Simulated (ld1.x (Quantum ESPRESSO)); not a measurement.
# An ultrasoft potential for zinc, from input to tests

Do these settings give a usable potential? It is generated, then checked for transferability, scattering, ghosts and hardness.

The numbers are computed with ld1.x (Quantum ESPRESSO) 7.5 (PBE, scalar-relativistic, spin-unpolarised reference atom).

## Step 1: Starting point

The settings as typed:

```json
{
 "element": "zinc (Zn, Z = 30)",
 "type": "ultrasoft",
 "frozen core": "[Ne]",
 "valence charge": "20",
 "reference configuration": "3s2 3p6 3d10 4s2 4p0",
 "partial waves": "3s (bound): rcut 0.90, rcutus 1.20 bohr; 4s (bound): rcut 0.90, rcutus 1.20 bohr; 3p (bound): rcut 1.20, rcutus 1.35 bohr; 4p (bound, empty): rcut 1.20, rcutus 1.35 bohr; 3d (bound): rcut 0.90, rcutus 1.20 bohr; 3d channel at -0.1 Ry: rcut 0.90, rcutus 1.20 bohr",
 "local potential": "all-electron potential smoothed inside 1.00 bohr (lloc = -1)",
 "core correction": "not asked for",
 "augmentation charge": "PSQ, radius 0.85 bohr"
}
```

An earlier all-electron run gives the scale for the radii.

All-electron outer shells of the reference configuration (PBE, scalar-relativistic, ld1.x):

| shell | level (eV) | outermost node (bohr) | outermost maximum (bohr) |
| --- | --- | --- | --- |
| 2s | -1158.33 | 0.07 | 0.19 |
| 2p | -1004.03 | – | 0.15 |
| 3s | -129.23 | 0.28 | 0.59 |
| 3p | -83.40 | 0.25 | 0.59 |
| 3d | -10.14 | – | 0.57 |
| 4s | -5.98 | 0.85 | 2.09 |
| 4p | -1.12 | 0.92 | 3.08 |

## Step 2: Generating the potential

Zn.in

```
 &input
   title='Zn', zed=30., rel=1, dft='PBE', iswitch=3,
   config='[Ar] 3d10 4s2 4p0',
   nld=3, rlderiv=1.50, eminld=-11.0, emaxld=5.0, deld=0.04
 /
 &inputp
   pseudotype=3, tm=.true., lloc=-1, rcloc=1.00,
   nlcc=.false.,
   which_augfun='PSQ', rmatch_augfun=0.85,
   file_pseudopw='Zn.UPF', file_wfcaegen='ae.wfc', file_wfcncgen='nc.wfc', file_beta='beta', file_chi='chi', file_wfcusgen='us.wfc'
 /
6
3S  1  0   2.00   0.00  0.90  1.20  0.0
4S  2  0   2.00   0.00  0.90  1.20  0.0
3P  2  1   6.00   0.00  1.20  1.35  0.0
4P  3  1   0.00   0.00  1.20  1.35  0.0
3D  3  2  10.00   0.00  0.90  1.20  0.0
3D  3  2   0.00  -0.10  0.90  1.20  0.0
 &test
   configts(1)='3s2 3p6 3d10 4s2 4p0'
 /
```

On the command line:

```console
ld1.x < Zn.in > Zn.out
```

Output in Zn.out (without the banner and most projector matrices):

```text
     Program LD1 v.7.5
     --------------------------- All-electron run ----------------------------

     Zn
     scalar relativistic calculation

     atomic number is 30.00
     dft =PBE   lsd =0 sic =0 latt =0  beta=0.20 tr2=1.0E-14
     Exchange-correlation= PBE
                           (   1   4   3   4   0   0   0)
     mesh =1201 r(mesh) =  99.36527 a.u. xmin = -7.00 dx = 0.01250
     1 Ry =  13.60569312 eV, c = 137.03599908

     n l     nl                  e(Ry)          e(Ha)          e(eV)
     1 0     1S 1( 2.00)      -700.1289      -350.0645     -9525.7391
     2 0     2S 1( 2.00)       -85.1358       -42.5679     -1158.3320
     2 1     2P 1( 6.00)       -73.7947       -36.8974     -1004.0284
     3 0     3S 1( 2.00)        -9.4984        -4.7492      -129.2320
     3 1     3P 1( 6.00)        -6.1299        -3.0650       -83.4022
     3 2     3D 1(10.00)        -0.7453        -0.3726       -10.1401
     4 0     4S 1( 2.00)        -0.4394        -0.2197        -5.9784
     4 1     4P 1( 0.00)        -0.0820        -0.0410        -1.1157

     final scf error:  2.0E-15 reached in  27 iterations

     Etot =   -3592.040867 Ry,   -1796.020433 Ha,  -48872.205716 eV

     Ekin =    3649.231452 Ry,    1824.615726 Ha,   49650.323265 eV
     Encl =   -8655.752198 Ry,   -4327.876099 Ha, -117767.508157 eV
     Eh   =    1557.506062 Ry,     778.753031 Ha,   21190.949512 eV
     Exc  =    -143.026182 Ry,     -71.513091 Ha,   -1945.970336 eV

     normalization and overlap integrals

     s(1S/1S) =  1.000000  <r> =   0.0503  <r2> =    0.0034  r(max) =   0.0329
     s(2S/2S) =  1.000000  <r> =   0.2262  <r2> =    0.0604  r(max) =   0.1894
     s(2P/2P) =  1.000000  <r> =   0.1983  <r2> =    0.0482  r(max) =   0.1513
     s(3S/3S) =  1.000000  <r> =   0.6810  <r2> =    0.5360  r(max) =   0.5908
     s(3P/3P) =  1.000000  <r> =   0.7133  <r2> =    0.6015  r(max) =   0.5908
     s(3D/3D) =  1.000000  <r> =   0.9115  <r2> =    1.1324  r(max) =   0.5691
     s(4S/4S) =  1.000000  <r> =   2.6547  <r2> =    8.2934  r(max) =   2.0882
     s(4P/4P) =  1.000000  <r> =   4.3426  <r2> =   23.2889  r(max) =   3.0765

     ------------------------ End of All-electron run ------------------------

     --------------------- Generating US pseudopotential ---------------------

      Generating local potential from pseudized AE potential:
      Matching radius rcloc =   1.0000

      Local pseudo, rcloc= 0.999 Estimated cut-off energy=    25.01 Ry
      Wfc-us  3S rcutus= 1.190  Estimated cut-off energy=    38.69 Ry
      Wfc-us  4S rcutus= 1.190  Estimated cut-off energy=    79.44 Ry
      Wfc-us  3P rcutus= 1.348  Estimated cut-off energy=    47.29 Ry
      Wfc-us  4P rcutus= 1.348  Estimated cut-off energy=    89.58 Ry
      Wfc-us  3D rcutus= 1.190  Estimated cut-off energy=    81.84 Ry
      Wfc-us  3D rcutus= 1.190  Estimated cut-off energy=    87.12 Ry

     Q pseudized with Bessel functions
     Expected ecutrho=     542.6296 due to l1=  2   l2=  2

     ------------------- End of pseudopotential generation -------------------

     [... the all-electron block is printed once more ...]


     Computing logarithmic derivative in   1.49941
     Computing logarithmic derivative in   1.49941
     Computing the partial wave expansion
     R is outside the sphere for l=    0 j= 0.00
     R is outside the sphere for l=    0 j= 0.00
     R is outside the sphere for l=    1 j= 0.00
     R is outside the sphere for l=    1 j= 0.00
     R is outside the sphere for l=    2 j= 0.00
     R is outside the sphere for l=    2 j= 0.00

     ---------------------- Testing the pseudopotential ----------------------

     Zn
     scalar relativistic calculation

     atomic number is 30.00   valence charge is 20.00
     dft =PBE   lsd =0 sic =0 latt =0  beta=0.20 tr2=1.0E-14
     mesh =1201 r(mesh) =  99.36527 xmin = -7.00 dx = 0.01250

     n l     nl             e AE (Ry)        e PS (Ry)    De AE-PS (Ry)
     1 0     3S   1( 2.00)       -9.49837       -9.49834       -0.00003
     2 1     3P   1( 6.00)       -6.12995       -6.12992       -0.00002
     3 2     3D   1(10.00)       -0.74529       -0.74528       -0.00000
     2 0     4S   1( 2.00)       -0.43941       -0.43938       -0.00003
     3 1     4P   1( 0.00)       -0.08200       -0.08201        0.00000

     eps = 1.3E-15  iter = 22

     Etot =   -3592.040867 Ry,   -1796.020433 Ha,  -48872.205716 eV
     Etotps =  -450.613016 Ry,    -225.306508 Ha,   -6130.902406 eV

     Ekin =     106.350201 Ry,      53.175101 Ha,    1446.968204 eV
     Encl =   -1004.954765 Ry,    -502.477383 Ha,  -13673.106141 eV
     Ehrt =     399.113286 Ry,     199.556643 Ha,    5430.212895 eV
     Ecxc =     -41.436083 Ry,     -20.718042 Ha,    -563.766635 eV
     Epseu=      90.314346 Ry,      45.157173 Ha,    1228.789272 eV

     ---------------------- End of pseudopotential test ----------------------
```

Wall time 1.7 s (1 thread of Neoverse-V1, shared host). This counts the later configuration tests of the new file too.

Partial waves on a coarse radial grid (AE all-electron, PS pseudo):

| r (bohr) | 4s AE | 4s PS |
| --- | --- | --- |
| 0.068 | 0.0104 | -0.1749 |
| 0.135 | 0.1617 | -0.3322 |
| 0.202 | 0.1277 | -0.4616 |
| 0.270 | -0.0009 | -0.5542 |
| 0.338 | -0.1334 | -0.6025 |
| 0.405 | -0.2264 | -0.6060 |
| 0.473 | -0.2719 | -0.5687 |
| 0.540 | -0.2734 | -0.4990 |
| 0.608 | -0.2412 | -0.4047 |
| 0.675 | -0.1866 | -0.2985 |
| 0.742 | -0.1183 | -0.1886 |
| 0.810 | -0.0418 | -0.0805 |
| 0.878 | 0.0368 | 0.0190 |
| 0.945 | 0.1130 | 0.1068 |
| 1.013 | 0.1867 | 0.1856 |
| 1.080 | 0.2545 | 0.2546 |
| 1.148 | 0.3175 | 0.3176 |
| 1.215 | 0.3736 | 0.3736 |
| 1.283 | 0.4245 | 0.4245 |
| 1.350 | 0.4686 | 0.4686 |
| 1.418 | 0.5077 | 0.5077 |
| 1.485 | 0.5408 | 0.5408 |
| 1.553 | 0.5694 | 0.5694 |
| 1.620 | 0.5930 | 0.5930 |
| 1.688 | 0.6127 | 0.6127 |
| 1.755 | 0.6282 | 0.6282 |

## Step 3: Testing the new file in other configurations

Zn.test.in

```
 &input
   title='Zn', zed=30., rel=1, dft='PBE', iswitch=2,
   config='[Ar] 3d10 4s2 4p0'
 /
 &test
   file_pseudo='Zn.UPF', nconf=8,
   configts(1)='3s2 3p6 3d10 4s2 4p0',
   configts(2)='3s2 3p6 3d10 4s1 4p0',
   configts(3)='3s2 3p6 3d10 4s0 4p0',
   configts(4)='3s2 3p6 3d9 4s0 4p0',
   configts(5)='3s2 3p6 3d9 4s2 4p0',
   configts(6)='3s2 3p6 3d9 4s2 4p1',
   configts(7)='3s1 3p6 3d10 4s2 4p0',
   configts(8)='3s2 3p6 3d10 4s1 4p1'
 /
```

On the command line:

```console
ld1.x < Zn.test.in > Zn.test.out
```

Zn.test.out, the pseudopotential blocks, each with the warnings that came before it:

```text
     ---------------------- Testing the pseudopotential ----------------------

     Zn
     scalar relativistic calculation

     atomic number is 30.00   valence charge is 20.00
     dft =PBE   lsd =0 sic =0 latt =0  beta=0.20 tr2=1.0E-14
     mesh =1201 r(mesh) =  99.36527 xmin = -7.00 dx = 0.01250

     n l     nl             e AE (Ry)        e PS (Ry)    De AE-PS (Ry)
     1 0     3S   1( 2.00)       -9.49837       -9.49834       -0.00003
     2 1     3P   1( 6.00)       -6.12995       -6.12992       -0.00002
     3 2     3D   1(10.00)       -0.74529       -0.74528       -0.00000
     2 0     4S   1( 2.00)       -0.43941       -0.43938       -0.00003
     3 1     4P   1( 0.00)       -0.08200       -0.08201        0.00000

     eps = 5.4E-15  iter = 23

     Etot =   -3592.040867 Ry,   -1796.020433 Ha,  -48872.205716 eV
     Etotps =  -450.613015 Ry,    -225.306508 Ha,   -6130.902405 eV

     Ekin =     106.350201 Ry,      53.175101 Ha,    1446.968205 eV
     Encl =   -1004.954765 Ry,    -502.477383 Ha,  -13673.106140 eV
     Ehrt =     399.113286 Ry,     199.556643 Ha,    5430.212894 eV
     Ecxc =     -41.436083 Ry,     -20.718042 Ha,    -563.766635 eV
     Epseu=      90.314346 Ry,      45.157173 Ha,    1228.789272 eV

     ---------------------- End of pseudopotential test ----------------------

     ---------------------- Testing the pseudopotential ----------------------

     Zn
     scalar relativistic calculation

     atomic number is 30.00   valence charge is 20.00
     dft =PBE   lsd =0 sic =0 latt =0  beta=0.20 tr2=1.0E-14
     mesh =1201 r(mesh) =  99.36527 xmin = -7.00 dx = 0.01250

     n l     nl             e AE (Ry)        e PS (Ry)    De AE-PS (Ry)
     1 0     3S   1( 2.00)      -10.20896      -10.20381       -0.00514  !
     2 1     3P   1( 6.00)       -6.84159       -6.83763       -0.00396
     3 2     3D   1(10.00)       -1.45234       -1.44935       -0.00299
     2 0     4S   1( 1.00)       -1.02881       -1.02995        0.00114
     3 1     4P   1( 0.00)       -0.57164       -0.58090        0.00926  !

     eps = 9.3E-15  iter = 26

     Etot =   -3591.314101 Ry,   -1795.657050 Ha,  -48862.317563 eV
     Etotps =  -449.885191 Ry,    -224.942596 Ha,   -6120.999851 eV
     dEtot_ae =       0.726766 Ry
     dEtot_ps =       0.727824 Ry,   Delta E=      -0.001058 Ry

     Ekin =     104.753821 Ry,      52.376911 Ha,    1425.248345 eV
     Encl =    -991.794063 Ry,    -495.897032 Ha,  -13494.045664 eV
     Ehrt =     385.394965 Ry,     192.697483 Ha,    5243.565629 eV
     Ecxc =     -40.920186 Ry,     -20.460093 Ha,    -556.747495 eV
     Epseu=      92.680272 Ry,      46.340136 Ha,    1260.979333 eV

     ---------------------- End of pseudopotential test ----------------------

     ---------------------- Testing the pseudopotential ----------------------

     Zn
     scalar relativistic calculation

     atomic number is 30.00   valence charge is 20.00
     dft =PBE   lsd =0 sic =0 latt =0  beta=0.20 tr2=1.0E-14
     mesh =1201 r(mesh) =  99.36527 xmin = -7.00 dx = 0.01250

     n l     nl             e AE (Ry)        e PS (Ry)    De AE-PS (Ry)
     1 0     3S   1( 2.00)      -11.03312      -11.02562       -0.00750  !
     2 1     3P   1( 6.00)       -7.66650       -7.66023       -0.00627  !
     3 2     3D   1(10.00)       -2.26787       -2.26018       -0.00769  !
     2 0     4S   1( 0.00)       -1.69262       -1.72295        0.03033  !
     3 1     4P   1( 0.00)       -1.15083       -1.19709        0.04627  !

     eps = 6.8E-15  iter = 13

     Etot =   -3589.958585 Ry,   -1794.979293 Ha,  -48843.874834 eV
     Etotps =  -448.520811 Ry,    -224.260406 Ha,   -6102.436518 eV
     dEtot_ae =       2.082281 Ry
     dEtot_ps =       2.092204 Ry,   Delta E=      -0.009923 Ry

     Ekin =     101.718943 Ry,      50.859472 Ha,    1383.956726 eV
     Encl =    -976.856074 Ry,    -488.428037 Ha,  -13290.803965 eV
     Ehrt =     370.224174 Ry,     185.112087 Ha,    5037.156492 eV
     Ecxc =     -40.340559 Ry,     -20.170280 Ha,    -548.861267 eV
     Epseu=      96.732705 Ry,      48.366352 Ha,    1316.115497 eV

     ---------------------- End of pseudopotential test ----------------------

     Warning: n=3, l=1 expected 1 nodes, found 2
     ---------------------- Testing the pseudopotential ----------------------

     Zn
     scalar relativistic calculation

     atomic number is 30.00   valence charge is 20.00
     dft =PBE   lsd =0 sic =0 latt =0  beta=0.20 tr2=1.0E-14
     mesh =1201 r(mesh) =  99.36527 xmin = -7.00 dx = 0.01250

     n l     nl             e AE (Ry)        e PS (Ry)    De AE-PS (Ry)
     1 0     3S   1( 2.00)      -12.57409      -12.56986       -0.00422
     2 1     3P   1( 6.00)       -9.19206       -9.18902       -0.00304
     3 2     3D   1( 9.00)       -3.72772       -3.71911       -0.00861  !
     2 0     4S   1( 0.00)       -2.61361       -2.64085        0.02724  !
     3 1     4P   1( 0.00)       -1.95828       -2.37827        0.41999  !

     eps = 1.1E-15  iter = 12

     Etot =   -3586.979404 Ry,   -1793.489702 Ha,  -48803.341013 eV
     Etotps =  -445.550230 Ry,    -222.775115 Ha,   -6062.019704 eV
     dEtot_ae =       5.061462 Ry
     dEtot_ps =       5.062785 Ry,   Delta E=      -0.001323 Ry

     Ekin =      98.225568 Ry,      49.112784 Ha,    1336.426935 eV
     Encl =    -944.633302 Ry,    -472.316651 Ha,  -12852.390822 eV
     Ehrt =     343.675099 Ry,     171.837550 Ha,    4675.937933 eV
     Ecxc =     -38.906735 Ry,     -19.453367 Ha,    -529.353094 eV
     Epseu=      96.089139 Ry,      48.044570 Ha,    1307.359344 eV

     ---------------------- End of pseudopotential test ----------------------
```

4 tests gave no usable energy difference (3s2 3p6 3d9 4s2 4p0; 3s2 3p6 3d9 4s2 4p1; 3s1 3p6 3d10 4s2 4p0; 3s2 3p6 3d10 4s1 4p1); the test run stopped with "negative rho".

The tests as a table, with energies relative to 3s2 3p6 3d10 4s2 4p0. A star marks tests that logged a warning.

| valence configuration | charge | ΔE all-electron (eV) | error AE − PS (meV) |
| --- | --- | --- | --- |
| 3s2 3p6 3d10 4s1 4p0 | +1 | 9.888 | -14 |
| 3s2 3p6 3d10 4s0 4p0 | +2 | 28.331 | -135 |
| 3s2 3p6 3d9 4s0 4p0 * | +3 | 68.865 | -18 |

## Step 4: Scattering by logarithmic derivatives

Taken from the files of the generation run. The phase is arctan(r·u′/u) with u = r·R, unwrapped, with energies in Ry. A pole is an energy at which the radial function vanishes at the test radius. The pseudo phase is shifted by a multiple of π to meet the all-electron one at the reference energy. Levels narrower than the energy grid can be missing from the poles. Left out: p, where the overlap operator is not positive , so their phases aren't trusted. The last column is the largest difference on the grid between −1 and +1 Ry.

| channel | radius (bohr) | reference (Ry) | poles AE | poles PS | window around the reference with phases within 0.05 rad (Ry) | largest difference near zero (rad) |
| --- | --- | --- | --- | --- | --- | --- |
| s | 1.50 | -0.44 | -9.24 | -9.24 | the whole range | 0.001 |
| d | 1.50 | -0.75 | 0.09 | 0.09 | the whole range | 0.000 |

Phases (rad) along the scan:

| E (Ry) | s AE | s PS | d AE | d PS |
| --- | --- | --- | --- | --- |
| -11.00 | 1.278 | 1.278 | 1.373 | 1.373 |
| -10.52 | 1.223 | 1.223 | 1.369 | 1.369 |
| -10.04 | 1.025 | 1.025 | 1.364 | 1.364 |
| -9.56 | -1.188 | -1.188 | 1.359 | 1.359 |
| -9.08 | -1.630 | -1.630 | 1.353 | 1.353 |
| -8.60 | -1.710 | -1.709 | 1.347 | 1.347 |
| -8.12 | -1.746 | -1.746 | 1.341 | 1.340 |
| -7.64 | -1.770 | -1.770 | 1.333 | 1.333 |
| -7.16 | -1.788 | -1.788 | 1.325 | 1.325 |
| -6.68 | -1.805 | -1.805 | 1.316 | 1.316 |
| -6.20 | -1.821 | -1.820 | 1.306 | 1.306 |
| -5.72 | -1.836 | -1.836 | 1.294 | 1.294 |
| -5.24 | -1.853 | -1.853 | 1.280 | 1.280 |
| -4.76 | -1.870 | -1.870 | 1.264 | 1.264 |
| -4.28 | -1.890 | -1.889 | 1.244 | 1.244 |
| -3.80 | -1.911 | -1.911 | 1.219 | 1.219 |
| -3.32 | -1.936 | -1.936 | 1.185 | 1.185 |
| -2.84 | -1.965 | -1.965 | 1.137 | 1.137 |
| -2.36 | -2.000 | -2.000 | 1.060 | 1.060 |
| -1.88 | -2.042 | -2.042 | 0.911 | 0.911 |
| -1.40 | -2.094 | -2.094 | 0.516 | 0.515 |
| -0.92 | -2.160 | -2.160 | -0.614 | -0.614 |
| -0.44 | -2.247 | -2.247 | -1.325 | -1.325 |
| 0.04 | -2.364 | -2.364 | -1.555 | -1.555 |
| 0.52 | -2.525 | -2.525 | -1.665 | -1.665 |
| 1.00 | -2.749 | -2.748 | -1.736 | -1.736 |
| 1.48 | -3.041 | -3.040 | -1.791 | -1.792 |
| 1.96 | -3.373 | -3.371 | -1.841 | -1.841 |
| 2.44 | -3.682 | -3.679 | -1.890 | -1.891 |
| 2.92 | -3.925 | -3.922 | -1.944 | -1.945 |
| 3.40 | -4.103 | -4.100 | -2.006 | -2.007 |
| 3.88 | -4.231 | -4.228 | -2.083 | -2.084 |
| 4.36 | -4.325 | -4.322 | -2.183 | -2.186 |
| 4.84 | -4.397 | -4.394 | -2.321 | -2.325 |

## Step 5: Cutoff and ghost test in a Bessel basis

A separate test, outside the generator: the pseudo-atom's Hamiltonian at the reference potential is diagonalised in spherical Bessel functions j_l(qr) that vanish at 20 bohr, with q² up to the cutoff.

No cutoffs are read. The overlap operator is not positive in p (lowest eigenvalue -154.656), so the test is not defined there. The ghost test is not conclusive.

## Step 6: Outcome

| quantity | value |
| --- | --- |
| cutoffs | not determined |
| bound ghosts | not determined |
| largest test error (AE − PS) | -135 meV, for 3s2 3p6 3d10 4s0 4p0 (4 tests unsolved) |
| largest phase difference near zero energy, channels read | 0.001 rad |
| lowest eigenvalue of the overlap (Bessel basis) | -154.656 (p) |
| density cutoff estimated by the generator | 543 Ry |

In words: The overlap operator is not positive definite in p, so a plane-wave run would break down once the basis is large enough. By total energies transferability is poor: the largest error is 135 meV on 28.3 eV, for 3s2 3p6 3d10 4s0 4p0. The test run broke off, so later configurations gave nothing; the verdict rests on few tests. No cutoffs are read. Ghosts could not be judged. Near zero energy the phases of the channels with partial waves that could be evaluated agree within 0.001 rad.
